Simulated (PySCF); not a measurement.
# CH₇GeNS: core binding energies at several levels of theory, part 2 of 3

PySCF 2.14.0. Atoms count from 0. Earlier steps stand in the parts before.

## Step 6: X-ray photoelectron lines: PBE, X2C

What the job is given:

```
{"job": {"kind": "xps", "xc": "PBE"}, "charge": 0, "multiplicity": 1}
C     -1.468655    -0.449138     0.386968
N     -0.608225     0.388381    -0.419069
Ge     1.112199     0.702689     0.099904
S      2.334154    -1.149750     0.439416
H     -1.433246    -0.117491     1.437568
H     -2.516933    -0.354535     0.060205
H     -1.203346    -1.524609     0.378511
H     -0.711880     0.214571    -1.414554
H      1.754584     1.567135    -0.996719
H      1.085456     1.361099     1.486539
H      2.396271    -1.481042    -0.868771
```

Method: delta-SCF UKS PBE, pcX-2 on the ionised atom, pcseg-1 elsewhere, spin-free X2C.

Standard output:

```text
ground state, core basis on atom 0 (C), 139 functions
  cycle   1  E = -2589.59960807  |g| = 4.93e-01
  cycle   2  E = -2589.43363885  |g| = 9.45e-01
  cycle   3  E = -2589.65748545  |g| = 1.66e-01
  cycle   4  E = -2589.66440596  |g| = 5.03e-02
  cycle   5  E = -2589.66512411  |g| = 1.03e-02
  cycle   6  E = -2589.66515934  |g| = 2.87e-03
  cycle   7  E = -2589.66516156  |g| = 6.08e-04
  cycle   8  E = -2589.66516314  |g| = 1.76e-04
  E(ground) = -2589.66964422 Eh
hole in C 1s of atom 0
  cycle   1  E = -2578.43299850  |g| = 1.52e+00
  cycle   2  E = -2575.45817487  |g| = 2.61e+00
  cycle   3  E = -2578.21592926  |g| = 1.11e+00
  cycle   4  E = -2578.87239900  |g| = 5.15e-01
  cycle   5  E = -2578.96841430  |g| = 1.72e-01
  cycle   6  E = -2578.98007854  |g| = 6.62e-02
  cycle   7  E = -2578.98297524  |g| = 1.63e-02
  cycle   8  E = -2578.98315147  |g| = 5.05e-03
  cycle   9  E = -2578.98316490  |g| = 8.19e-04
  cycle  10  E = -2578.98316515  |g| = 3.19e-04
  E(ion) = -2578.98761554 Eh   <S^2> = 0.7609   hole on atom = 1.000   binding energy = 290.673 eV
ground state, core basis on atom 1 (N), 139 functions
  cycle   1  E = -2589.67931719  |g| = 9.20e-02
  cycle   2  E = -2589.67884604  |g| = 5.26e-02
  cycle   3  E = -2589.67825851  |g| = 7.34e-02
  cycle   4  E = -2589.67945045  |g| = 4.47e-03
  cycle   5  E = -2589.67945483  |g| = 9.17e-04
  cycle   6  E = -2589.67945292  |g| = 1.32e-04
  E(ground) = -2589.68398549 Eh
hole in N 1s of atom 1
  cycle   1  E = -2574.13273730  |g| = 1.89e+00
  cycle   2  E = -2571.00366920  |g| = 2.91e+00
  cycle   3  E = -2574.49511663  |g| = 7.03e-01
  cycle   4  E = -2574.62981127  |g| = 5.41e-01
  cycle   5  E = -2574.83232196  |g| = 1.59e-01
  cycle   6  E = -2574.84730575  |g| = 4.77e-02
  cycle   7  E = -2574.84869489  |g| = 1.68e-02
  cycle   8  E = -2574.84888335  |g| = 2.35e-03
  cycle   9  E = -2574.84888697  |g| = 6.07e-04
  cycle  10  E = -2574.84888678  |g| = 1.98e-04
  E(ion) = -2574.85331836 Eh   <S^2> = 0.7596   hole on atom = 1.000   binding energy = 403.563 eV
ground state, core basis on atom 3 (S), 150 functions
  cycle   1  E = -2589.80031279  |g| = 3.55e-01
  cycle   2  E = -2589.79988835  |g| = 6.87e-02
  cycle   3  E = -2589.79739438  |g| = 1.19e-01
  cycle   4  E = -2589.80063899  |g| = 2.01e-02
  cycle   5  E = -2589.80072939  |g| = 3.59e-03
  cycle   6  E = -2589.80073388  |g| = 4.37e-04
  E(ground) = -2589.80531945 Eh
hole in S 1s of atom 3
  cycle   1  E = -2497.71855869  |g| = 5.17e+00
  cycle   2  E = -2496.02647424  |g| = 2.79e+00
  cycle   3  E = -2486.69077600  |g| = 3.39e+00
  cycle   4  E = -2498.87126575  |g| = 3.50e-01
  cycle   5  E = -2498.91468709  |g| = 2.12e-01
  cycle   6  E = -2498.93584453  |g| = 6.84e-02
  cycle   7  E = -2498.93772145  |g| = 2.70e-02
  cycle   8  E = -2498.93808022  |g| = 8.00e-03
  cycle   9  E = -2498.93811082  |g| = 1.94e-03
  cycle  10  E = -2498.93811438  |g| = 6.35e-04
  cycle  11  E = -2498.93811437  |g| = 1.20e-04
  E(ion) = -2498.94275281 Eh   <S^2> = 0.7513   hole on atom = 1.000   binding energy = 2472.496 eV
hole in S 2p of atom 3
  cycle   1  E = -2583.17995381  |g| = 1.53e+00
  cycle   2  E = -2581.27680537  |g| = 1.91e+00
  cycle   3  E = -2582.84515761  |g| = 1.17e+00
  cycle   4  E = -2583.57594422  |g| = 2.13e-01
  cycle   5  E = -2583.61028782  |g| = 1.14e-01
  cycle   6  E = -2583.61767339  |g| = 4.09e-02
  cycle   7  E = -2583.61851453  |g| = 1.26e-02
  cycle   8  E = -2583.61859688  |g| = 2.05e-03
  cycle   9  E = -2583.61859914  |g| = 9.17e-04
  cycle  10  E = -2583.61859838  |g| = 1.82e-04
  E(ion) = -2583.62331934 Eh   <S^2> = 0.7513   hole on atom = 1.001   binding energy = 168.221 eV
  2p3/2 = 167.938 eV   2p1/2 = 169.177 eV
```

Wall time 12 s (1 thread of Arm Neoverse V2, shared host); peak memory 0.48 GiB.

The holes in one table. −ε is the ground-state orbital energy:

```
     hole  stands for                  environment  ΔSCF (eV; 2p as the shell's mean)  −ε (eV)   ⟨S²⟩
C1s on C0          C0    methyl carbon bonded to N                             290.67    269.8  0.761
N1s on N1          N1  nitrogen bonded to C, Ge, H                             403.56    380.6  0.760
S1s on S3          S3       sulfur bonded to Ge, H                            2472.50   2402.6  0.751
S2p on S3          S3       sulfur bonded to Ge, H                             168.35    154.5  0.751
```

With the spin-orbit splitting: S3 2p3/2 167.94, 2p1/2 169.18 eV. The table gives each 2p level as the mean over the whole 2p shell (two parts 2p3/2, one part 2p1/2), which differs a little from the single hole in the log.

## Step 7: Core-electron binding energies: HF, X2C

Same as in step 6 but for these lines:

```diff
@@ -1,2 +1,2 @@
-{"job": {"kind": "xps", "xc": "PBE"}, "charge": 0, "multiplicity": 1}
+{"job": {"kind": "xps", "xc": "HF"}, "charge": 0, "multiplicity": 1}
 C     -1.468655    -0.449138     0.386968
```

With the program's defaults for keys left out, this is: delta-SCF UKS HF, pcX-2 on the ionised atom, pcseg-1 elsewhere, spin-free X2C.

Standard output:

```text
ground state, core basis on atom 0 (C), 139 functions
  cycle   1  E = -2587.19174291  |g| = 3.64e-01
  cycle   2  E = -2587.23861566  |g| = 1.17e-01
  cycle   3  E = -2587.24324025  |g| = 3.48e-02
  cycle   4  E = -2587.24381056  |g| = 6.46e-03
  cycle   5  E = -2587.24383521  |g| = 2.88e-03
  cycle   6  E = -2587.24383958  |g| = 9.10e-04
  cycle   7  E = -2587.24384018  |g| = 2.89e-04
  E(ground) = -2587.24384018 Eh
hole in C 1s of atom 0
  cycle   1  E = -2575.98433547  |g| = 1.49e+00
  cycle   2  E = -2576.34165509  |g| = 7.53e-01
  cycle   3  E = -2576.52584086  |g| = 1.06e-01
  cycle   4  E = -2576.53061139  |g| = 2.44e-02
  cycle   5  E = -2576.53121299  |g| = 1.65e-02
  cycle   6  E = -2576.53166014  |g| = 9.47e-03
  cycle   7  E = -2576.53190124  |g| = 2.77e-03
  cycle   8  E = -2576.53191985  |g| = 7.48e-04
  cycle   9  E = -2576.53192083  |g| = 2.84e-04
  E(ion) = -2576.53192083 Eh   <S^2> = 0.7899   hole on atom = 1.000   binding energy = 291.486 eV
ground state, core basis on atom 1 (N), 139 functions
  cycle   1  E = -2587.26165651  |g| = 3.42e-02
  cycle   2  E = -2587.26179977  |g| = 6.71e-03
  cycle   3  E = -2587.26180922  |g| = 3.60e-03
  cycle   4  E = -2587.26181207  |g| = 5.62e-04
  cycle   5  E = -2587.26181224  |g| = 2.07e-04
  E(ground) = -2587.26181224 Eh
hole in N 1s of atom 1
  cycle   1  E = -2571.70553561  |g| = 1.85e+00
  cycle   2  E = -2572.09474960  |g| = 1.08e+00
  cycle   3  E = -2572.41216336  |g| = 1.17e-01
  cycle   4  E = -2572.41726159  |g| = 2.28e-02
  cycle   5  E = -2572.41781863  |g| = 1.27e-02
  cycle   6  E = -2572.41807113  |g| = 5.63e-03
  cycle   7  E = -2572.41812901  |g| = 1.72e-03
  cycle   8  E = -2572.41813418  |g| = 5.51e-04
  cycle   9  E = -2572.41813477  |g| = 2.21e-04
  E(ion) = -2572.41813477 Eh   <S^2> = 0.7791   hole on atom = 1.000   binding energy = 403.917 eV
ground state, core basis on atom 3 (S), 150 functions
  cycle   1  E = -2587.37886506  |g| = 1.01e-01
  cycle   2  E = -2587.37912143  |g| = 1.59e-02
  cycle   3  E = -2587.37915363  |g| = 8.46e-03
  cycle   4  E = -2587.37916928  |g| = 1.07e-03
  cycle   5  E = -2587.37916978  |g| = 3.14e-04
  E(ground) = -2587.37916978 Eh
hole in S 1s of atom 3
  cycle   1  E = -2495.14403563  |g| = 5.05e+00
  cycle   2  E = -2496.18595912  |g| = 1.14e+00
  cycle   3  E = -2496.32196596  |g| = 1.26e-01
  cycle   4  E = -2496.32608196  |g| = 3.14e-02
  cycle   5  E = -2496.32649023  |g| = 8.41e-03
  cycle   6  E = -2496.32653961  |g| = 3.11e-03
  cycle   7  E = -2496.32655402  |g| = 1.39e-03
  cycle   8  E = -2496.32655886  |g| = 6.71e-04
  cycle   9  E = -2496.32656013  |g| = 3.33e-04
  E(ion) = -2496.32656013 Eh   <S^2> = 0.7540   hole on atom = 1.000   binding energy = 2477.668 eV
hole in S 2p of atom 3
  cycle   1  E = -2580.74989572  |g| = 1.49e+00
  cycle   2  E = -2581.11789758  |g| = 5.38e-01
  cycle   3  E = -2581.17415349  |g| = 3.74e-02
  cycle   4  E = -2581.17500052  |g| = 2.25e-02
  cycle   5  E = -2581.17531198  |g| = 8.91e-03
  cycle   6  E = -2581.17546448  |g| = 4.88e-03
  cycle   7  E = -2581.17552609  |g| = 2.14e-03
  cycle   8  E = -2581.17553958  |g| = 7.85e-04
  cycle   9  E = -2581.17554118  |g| = 2.73e-04
  E(ion) = -2581.17554118 Eh   <S^2> = 0.7664   hole on atom = 1.001   binding energy = 168.809 eV
  2p3/2 = 168.395 eV   2p1/2 = 169.579 eV
```

Run time: 17 s. Hardware: 1 thread of Arm Neoverse V2, shared host; peak memory 0.54 GiB.

Binding energies by hole, beside the orbital energy of the ground state; the difference holds orbital relaxation and, for a density functional, its self-interaction error:

```
     hole  stands for                  environment  ΔSCF (eV; 2p as the shell's mean)  −ε (eV)   ⟨S²⟩
C1s on C0          C0    methyl carbon bonded to N                             291.49    306.4  0.790
N1s on N1          N1  nitrogen bonded to C, Ge, H                             403.92    423.3  0.779
S1s on S3          S3       sulfur bonded to Ge, H                            2477.67   2509.8  0.754
S2p on S3          S3       sulfur bonded to Ge, H                             168.79    180.4  0.766
```

With the spin-orbit splitting: S3 2p3/2 168.39, 2p1/2 169.58 eV. The table gives each 2p level as the mean over the whole 2p shell (two parts 2p3/2, one part 2p1/2), which differs a little from the single hole in the log.

## Step 8: X-ray photoelectron lines: SCAN, X2C

Same as in step 7 but for these lines:

```diff
@@ -1,2 +1,2 @@
-{"job": {"kind": "xps", "xc": "HF"}, "charge": 0, "multiplicity": 1}
+{"job": {"kind": "xps", "basis": "pcX-1"}, "charge": 0, "multiplicity": 1}
 C     -1.468655    -0.449138     0.386968
```

Level: delta-SCF UKS SCAN, pcX-1 on the ionised atom, pcseg-1 elsewhere, spin-free X2C.

Standard output:

```text
ground state, core basis on atom 0 (C), 118 functions
  cycle   1  E = -2590.13006149  |g| = 4.70e-01
  cycle   2  E = -2590.03664924  |g| = 7.61e-01
  cycle   3  E = -2590.18424455  |g| = 1.10e-01
  cycle   4  E = -2590.18708702  |g| = 4.45e-02
  cycle   5  E = -2590.18766052  |g| = 9.23e-03
  cycle   6  E = -2590.18769453  |g| = 2.97e-03
  cycle   7  E = -2590.18769417  |g| = 9.75e-04
  cycle   8  E = -2590.18769574  |g| = 2.29e-04
  E(ground) = -2590.33901775 Eh
hole in C 1s of atom 0
  cycle   1  E = -2578.92079247  |g| = 1.50e+00
  cycle   2  E = -2576.80827507  |g| = 2.32e+00
  cycle   3  E = -2579.03563060  |g| = 8.44e-01
  cycle   4  E = -2579.38409198  |g| = 4.46e-01
  cycle   5  E = -2579.46688867  |g| = 1.17e-01
  cycle   6  E = -2579.47214737  |g| = 3.98e-02
  cycle   7  E = -2579.47304363  |g| = 1.12e-02
  cycle   8  E = -2579.47312697  |g| = 5.40e-03
  cycle   9  E = -2579.47314846  |g| = 1.82e-03
  cycle  10  E = -2579.47315419  |g| = 9.58e-04
  cycle  11  E = -2579.47315178  |g| = 3.65e-04
  E(ion) = -2579.62337368 Eh   <S^2> = 0.7701   hole on atom = 1.000   binding energy = 291.588 eV
ground state, core basis on atom 1 (N), 118 functions
  cycle   1  E = -2590.18802351  |g| = 4.94e-02
  cycle   2  E = -2590.18740855  |g| = 7.12e-02
  cycle   3  E = -2590.18847752  |g| = 1.18e-02
  cycle   4  E = -2590.18850493  |g| = 5.91e-03
  cycle   5  E = -2590.18851708  |g| = 3.96e-04
  E(ground) = -2590.33868768 Eh
hole in N 1s of atom 1
  cycle   1  E = -2574.61243443  |g| = 1.87e+00
  cycle   2  E = -2573.02877198  |g| = 2.42e+00
  cycle   3  E = -2575.10354992  |g| = 6.06e-01
  cycle   4  E = -2575.18843347  |g| = 4.35e-01
  cycle   5  E = -2575.32064700  |g| = 1.09e-01
  cycle   6  E = -2575.32690211  |g| = 2.41e-02
  cycle   7  E = -2575.32726629  |g| = 9.32e-03
  cycle   8  E = -2575.32732705  |g| = 1.76e-03
  cycle   9  E = -2575.32732789  |g| = 7.17e-04
  cycle  10  E = -2575.32732781  |g| = 2.35e-04
  E(ion) = -2575.47677280 Eh   <S^2> = 0.7651   hole on atom = 1.000   binding energy = 404.413 eV
ground state, core basis on atom 3 (S), 130 functions
  cycle   1  E = -2590.33213205  |g| = 2.64e-01
  cycle   2  E = -2590.33106764  |g| = 7.82e-02
  cycle   3  E = -2590.32834064  |g| = 1.30e-01
  cycle   4  E = -2590.33270855  |g| = 5.72e-03
  cycle   5  E = -2590.33271822  |g| = 4.55e-03
  cycle   6  E = -2590.33272243  |g| = 2.53e-04
  E(ground) = -2590.46902791 Eh
hole in S 1s of atom 3
  cycle   1  E = -2498.10786051  |g| = 5.08e+00
  cycle   2  E = -2496.89873999  |g| = 2.42e+00
  cycle   3  E = -2488.21690985  |g| = 3.17e+00
  cycle   4  E = -2499.24703059  |g| = 3.76e-01
  cycle   5  E = -2499.29941635  |g| = 2.15e-01
  cycle   6  E = -2499.32189728  |g| = 7.78e-02
  cycle   7  E = -2499.32403641  |g| = 3.64e-02
  cycle   8  E = -2499.32472371  |g| = 9.34e-03
  cycle   9  E = -2499.32477800  |g| = 2.03e-03
  cycle  10  E = -2499.32478047  |g| = 8.53e-04
  cycle  11  E = -2499.32477971  |g| = 1.62e-04
  E(ion) = -2499.45446553 Eh   <S^2> = 0.7514   hole on atom = 1.000   binding energy = 2476.632 eV
hole in S 2p of atom 3
  cycle   1  E = -2583.66489663  |g| = 1.52e+00
  cycle   2  E = -2582.31350173  |g| = 1.67e+00
  cycle   3  E = -2583.53008806  |g| = 1.01e+00
  cycle   4  E = -2584.07951143  |g| = 1.76e-01
  cycle   5  E = -2584.10343022  |g| = 8.02e-02
  cycle   6  E = -2584.10706874  |g| = 2.68e-02
  cycle   7  E = -2584.10743286  |g| = 8.59e-03
  cycle   8  E = -2584.10746459  |g| = 2.36e-03
  cycle   9  E = -2584.10747190  |g| = 7.45e-04
  cycle  10  E = -2584.10747207  |g| = 3.73e-04
  E(ion) = -2584.25136302 Eh   <S^2> = 0.7529   hole on atom = 1.001   binding energy = 169.191 eV
  2p3/2 = 168.964 eV   2p1/2 = 170.207 eV
```

Wall time 15 s (1 thread of Arm Neoverse V2, shared host); peak memory 0.39 GiB.

The holes in one table. −ε is the ground-state orbital energy:

```
     hole  stands for                  environment  ΔSCF (eV; 2p as the shell's mean)  −ε (eV)   ⟨S²⟩
C1s on C0          C0    methyl carbon bonded to N                             291.59    274.2  0.770
N1s on N1          N1  nitrogen bonded to C, Ge, H                             404.41    385.7  0.765
S1s on S3          S3       sulfur bonded to Ge, H                            2476.63   2414.6  0.751
S2p on S3          S3       sulfur bonded to Ge, H                             169.38    157.8  0.753
```

With the spin-orbit splitting: S3 2p3/2 168.96, 2p1/2 170.21 eV. The table gives each 2p level as the mean over the whole 2p shell (two parts 2p3/2, one part 2p1/2), which differs a little from the single hole in the log.

## Step 9: X-ray photoelectron lines: SCAN, X2C

Same as in step 8 but for these lines:

```diff
@@ -1,2 +1,2 @@
-{"job": {"kind": "xps", "basis": "pcX-1"}, "charge": 0, "multiplicity": 1}
+{"job": {"kind": "xps", "basis": "def2-TZVP"}, "charge": 0, "multiplicity": 1}
 C     -1.468655    -0.449138     0.386968
```

Method: delta-SCF UKS SCAN, def2-TZVP on the ionised atom, pcseg-1 elsewhere, spin-free X2C.

Standard output:

```text
ground state, core basis on atom 0 (C), 125 functions
  cycle   1  E = -2590.14628124  |g| = 4.79e-01
  cycle   2  E = -2590.04485867  |g| = 7.86e-01
  cycle   3  E = -2590.20268171  |g| = 1.16e-01
  cycle   4  E = -2590.20594121  |g| = 4.38e-02
  cycle   5  E = -2590.20649652  |g| = 9.43e-03
  cycle   6  E = -2590.20652924  |g| = 2.97e-03
  cycle   7  E = -2590.20653066  |g| = 1.09e-03
  cycle   8  E = -2590.20653223  |g| = 2.45e-04
  E(ground) = -2590.35833276 Eh
hole in C 1s of atom 0
  cycle   1  E = -2578.93870602  |g| = 1.46e+00
  cycle   2  E = -2576.84474772  |g| = 2.19e+00
  cycle   3  E = -2578.99634595  |g| = 8.81e-01
  cycle   4  E = -2579.39451653  |g| = 4.37e-01
  cycle   5  E = -2579.47163876  |g| = 1.22e-01
  cycle   6  E = -2579.47742893  |g| = 4.48e-02
  cycle   7  E = -2579.47860196  |g| = 1.17e-02
  cycle   8  E = -2579.47869219  |g| = 5.38e-03
  cycle   9  E = -2579.47871003  |g| = 1.92e-03
  cycle  10  E = -2579.47871740  |g| = 1.03e-03
  cycle  11  E = -2579.47871835  |g| = 3.86e-04
  E(ion) = -2579.62903610 Eh   <S^2> = 0.7690   hole on atom = 1.000   binding energy = 291.959 eV
ground state, core basis on atom 1 (N), 125 functions
  cycle   1  E = -2590.22021005  |g| = 2.25e-02
  cycle   2  E = -2590.22020634  |g| = 2.16e-02
  cycle   3  E = -2590.22032495  |g| = 4.14e-03
  cycle   4  E = -2590.22032928  |g| = 1.56e-03
  cycle   5  E = -2590.22032721  |g| = 8.82e-04
  cycle   6  E = -2590.22032811  |g| = 1.61e-04
  E(ground) = -2590.37086027 Eh
hole in N 1s of atom 1
  cycle   1  E = -2574.63900751  |g| = 1.81e+00
  cycle   2  E = -2572.99938457  |g| = 2.28e+00
  cycle   3  E = -2575.06800971  |g| = 6.63e-01
  cycle   4  E = -2575.22162601  |g| = 4.01e-01
  cycle   5  E = -2575.32999096  |g| = 1.26e-01
  cycle   6  E = -2575.33851597  |g| = 2.42e-02
  cycle   7  E = -2575.33888079  |g| = 1.03e-02
  cycle   8  E = -2575.33894806  |g| = 1.83e-03
  cycle   9  E = -2575.33895092  |g| = 7.96e-04
  cycle  10  E = -2575.33895271  |g| = 2.68e-04
  E(ion) = -2575.48800968 Eh   <S^2> = 0.7645   hole on atom = 1.000   binding energy = 404.983 eV
ground state, core basis on atom 3 (S), 127 functions
  cycle   1  E = -2590.22132878  |g| = 4.98e-02
  cycle   2  E = -2590.22077204  |g| = 5.98e-02
  cycle   3  E = -2590.22196009  |g| = 1.24e-02
  cycle   4  E = -2590.22198728  |g| = 5.60e-03
  cycle   5  E = -2590.22199898  |g| = 9.82e-04
  cycle   6  E = -2590.22200020  |g| = 2.74e-04
  E(ground) = -2590.36066156 Eh
hole in S 1s of atom 3
  cycle   1  E = -2497.97570063  |g| = 3.44e+00
  cycle   2  E = -2496.57873107  |g| = 2.15e+00
  cycle   3  E = -2493.14037412  |g| = 2.68e+00
  cycle   4  E = -2498.89166361  |g| = 5.25e-01
  cycle   5  E = -2499.02351795  |g| = 2.48e-01
  cycle   6  E = -2499.05215951  |g| = 1.23e-01
  cycle   7  E = -2499.05902692  |g| = 4.11e-02
  cycle   8  E = -2499.06007068  |g| = 9.03e-03
  cycle   9  E = -2499.06012382  |g| = 2.59e-03
  cycle  10  E = -2499.06012619  |g| = 4.68e-04
  E(ion) = -2499.19372753 Eh   <S^2> = 0.7514   hole on atom = 1.000   binding energy = 2480.779 eV
hole in S 2p of atom 3
  cycle   1  E = -2583.54624156  |g| = 1.46e+00
  cycle   2  E = -2581.90331882  |g| = 1.67e+00
  cycle   3  E = -2583.29147137  |g| = 1.09e+00
  cycle   4  E = -2583.93702636  |g| = 2.27e-01
  cycle   5  E = -2583.97828144  |g| = 8.89e-02
  cycle   6  E = -2583.98230749  |g| = 3.14e-02
  cycle   7  E = -2583.98280501  |g| = 1.11e-02
  cycle   8  E = -2583.98286648  |g| = 2.57e-03
  cycle   9  E = -2583.98286982  |g| = 1.07e-03
  cycle  10  E = -2583.98287104  |g| = 3.08e-04
  E(ion) = -2584.12954149 Eh   <S^2> = 0.7531   hole on atom = 1.001   binding energy = 169.557 eV
  2p3/2 = 169.317 eV   2p1/2 = 170.537 eV
```

Run time: 17 s. Hardware: 1 thread of Arm Neoverse V2, shared host; peak memory 0.4 GiB.

The holes in one table. −ε is the ground-state orbital energy:

```
     hole  stands for                  environment  ΔSCF (eV; 2p as the shell's mean)  −ε (eV)   ⟨S²⟩
C1s on C0          C0    methyl carbon bonded to N                             291.96    274.2  0.769
N1s on N1          N1  nitrogen bonded to C, Ge, H                             404.98    385.8  0.765
S1s on S3          S3       sulfur bonded to Ge, H                            2480.78   2415.8  0.751
S2p on S3          S3       sulfur bonded to Ge, H                             169.72    158.0  0.753
```

With the spin-orbit splitting: S3 2p3/2 169.32, 2p1/2 170.54 eV. The table gives each 2p level as the mean over the whole 2p shell (two parts 2p3/2, one part 2p1/2), which differs a little from the single hole in the log.

[end of part 2 of 3]
